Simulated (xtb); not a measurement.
# GaSiH5SeO (SMILES [OH][GaH][SiH2][SeH]) at GFN1-xTB

Wanted: a geometry optimisation of GaSiH5SeO. 

The calculation is run with xtb 6.7.1 later snapshot.

5 further runs of the same task are left out: 5 set aside as unsound or not needed.

## Step 1: The structure to begin with

GaSiH5SeO: 9 atoms, total charge 0, spin state singlet. As SMILES, `[OH][GaH][SiH2][SeH]`. All atoms were displaced at random from a relaxed shape. The run starts from this shape.

Bond lengths: O1–Ga2 1.677 Å, Ga2–Si3 2.466 Å, Si3–Se4 2.177 Å, O1–H5 0.931 Å, Ga2–H6 1.616 Å, Si3–H7 1.432 Å, Si3–H8 1.530 Å, Se4–H9 1.491 Å. Some angles: O1–Ga2–Si3 110.3°, Ga2–Si3–Se4 112.7°, O1–Ga2–H6 120.1°, Si3–Ga2–H6 129.6°, Ga2–O1–H5 158.1°, Ga2–Si3–H7 108.9°, Ga2–Si3–H8 110.9°, Se4–Si3–H7 107.8°, Se4–Si3–H8 108.4°, Si3–Se4–H9 99.7°.

## Step 2: A geometry optimisation at GFN1-xTB

The input, start.xyz:

```xyz
9
start
O      0.452800     0.897620    -2.220760
Ga     0.190160     1.071130    -0.573640
Si    -0.099730    -1.137950     0.482830
Se    -0.201430    -1.024650     2.654370
H      0.634220     1.151330    -3.097720
H      0.195140     2.541770     0.097040
H      1.015800    -1.967560     0.139190
H     -1.369340    -1.824180    -0.024260
H     -0.872070     0.298610     2.806760
```

The run is started by

```bash
$ xtb start.xyz -o tight --gfn1 -P 1 | tee xtb.out
```

The program printed:

```text
* xtb version 6.7.1
[...]
[WARNING] Please study the warnings concerning your input carefully
-1- prog_main_parseArguments: The use of '--gfn1' is discouraged, please use '--gfn 1' next time
########################################################################
[...]
          :  # basis functions                  44          :
[...]
          :  # electrons                        24          :
[...]
          :  Hamiltonian                  GFN1-xTB          :
[...]
          :  net charge                          0          :
          :  unpaired electrons                  0          :
[...]
   *** convergence criteria satisfied after 10 iterations ***
[...]
   *** GEOMETRY OPTIMIZATION CONVERGED AFTER 27 ITERATIONS ***
[...]
   *** convergence criteria satisfied after 3 iterations ***
[...]
         ::                     SUMMARY                     ::
         :::::::::::::::::::::::::::::::::::::::::::::::::::::
         :: total energy             -13.986377536603 Eh    ::
         :: gradient norm              0.000666003419 Eh/a0 ::
         :: HOMO-LUMO gap              4.287721634728 eV    ::
         ::.................................................::
         :: SCC energy               -14.054265903742 Eh    ::
         :: -> electrostatic           0.061288898914 Eh    ::
         :: repulsion energy           0.070908924964 Eh    ::
         :: dispersion energy         -0.003020557826 Eh    ::
         :: halogen bond corr.         0.000000000000 Eh    ::
         :: add. restraining           0.000000000000 Eh    ::
         :: total charge               0.000000000000 e     ::
         :::::::::::::::::::::::::::::::::::::::::::::::::::::
[...]
        12        2.0000           -0.3934951             -10.7075 (HOMO)
        13                         -0.2359242              -6.4198 (LUMO)
[...]
     #   Z sym  total        # sym  WBO       # sym  WBO       # sym  WBO
 ---------------------------------------------------------------------------
     1   8      2.042 --     2      1.108     5      0.865
     2  31      3.044 --     1      1.108     3      0.911     6      0.842
     3  14      4.256 --     4      1.378     2      0.911     7      0.898
                             8      0.886
     4  34      2.392 --     3      1.378     9      0.931
     5   1      0.888 --     1      0.865
     6   1      0.987 --     2      0.842
     7   1      0.988 --     3      0.898
     8   1      0.990 --     3      0.886
     9   1      0.998 --     4      0.931
 ---------------------------------------------------------------------------
[...]
          | TOTAL ENERGY              -13.986377536603 Eh   |
          | GRADIENT NORM               0.000666003419 Eh/α |
          | HOMO-LUMO GAP               4.287721634728 eV   |
           -------------------------------------------------
[...]
```

Standard error:

```text
normal termination of xtb
```

It also wrote xtbopt.xyz:

```text
9
 energy: -13.986377536603 gnorm: 0.000666003419 xtb: 6.7.1
O            0.27725625614362        0.80958359757179       -2.31610401332543
Ga           0.33330492919019        1.09487853251863       -0.53038352245255
Si          -0.05116099604957       -1.00419261491738        0.57139862431960
Se          -0.24424620018196       -1.08828984437820        2.77737408953136
H            0.37403641521810        1.27063129074581       -3.14815640313299
H            0.59580239991250        2.61293406070613       -0.17512943033931
H            1.04339222535436       -1.95887631620456        0.32168991020344
H           -1.16453730218685       -1.70277804698045       -0.10817112396561
H           -1.21829772740062       -0.02777065906180        2.87129186916351
```

Run time: 0.23 s. Hardware: 1 thread of Arm Neoverse V1, shared host.

Step by step:

```tsv
step	energy from the first frame kept (eV)
0	0.0000
2	-0.2866
4	-0.3360
6	-0.3441
8	-0.3510
10	-0.3602
12	-0.3625
14	-0.3635
16	-0.3650
18	-0.3661
20	-0.3665
22	-0.3668
24	-0.3669
26	-0.3670
```

After the run. Bond lengths: O1–Ga2 1.809 Å, Ga2–Si3 2.402 Å, Si3–Se4 2.216 Å, O1–H5 0.956 Å, Ga2–H6 1.581 Å, Si3–H7 1.474 Å, Si3–H8 1.480 Å, Se4–H9 1.443 Å. Some angles: O1–Ga2–Si3 108.1°, Ga2–Si3–Se4 120.3°, O1–Ga2–H6 112.2°, Si3–Ga2–H6 139.7°, Ga2–O1–H5 141.2°, Ga2–Si3–H7 111.7°, Ga2–Si3–H8 108.8°, Se4–Si3–H7 102.1°, Se4–Si3–H8 111.9°, Si3–Se4–H9 95.5°.

## Step 3: Results

At GFN1-xTB:

```
               quantity         value
total energy at the end  -13.98638 Eh
          dipole moment        2.06 D
            HOMO energy     -10.71 eV
            LUMO energy      -6.42 eV
          HOMO–LUMO gap       4.29 eV
      dispersion energy  -7.93 kJ/mol
```

**Reading.** At the final geometry: Bond lengths: O1–Ga2 1.809 Å, Ga2–Si3 2.402 Å, Si3–Se4 2.216 Å, O1–H5 0.956 Å, Ga2–H6 1.581 Å, Si3–H7 1.474 Å, Si3–H8 1.480 Å, Se4–H9 1.443 Å. Some angles: O1–Ga2–Si3 108.1°, Ga2–Si3–Se4 120.3°, O1–Ga2–H6 112.2°, Si3–Ga2–H6 139.7°, Ga2–O1–H5 141.2°, Ga2–Si3–H7 111.7°, Ga2–Si3–H8 108.8°, Se4–Si3–H7 102.1°, Se4–Si3–H8 111.9°, Si3–Se4–H9 95.5°. The optimisation took 27 steps and changed the energy by -0.367 eV.
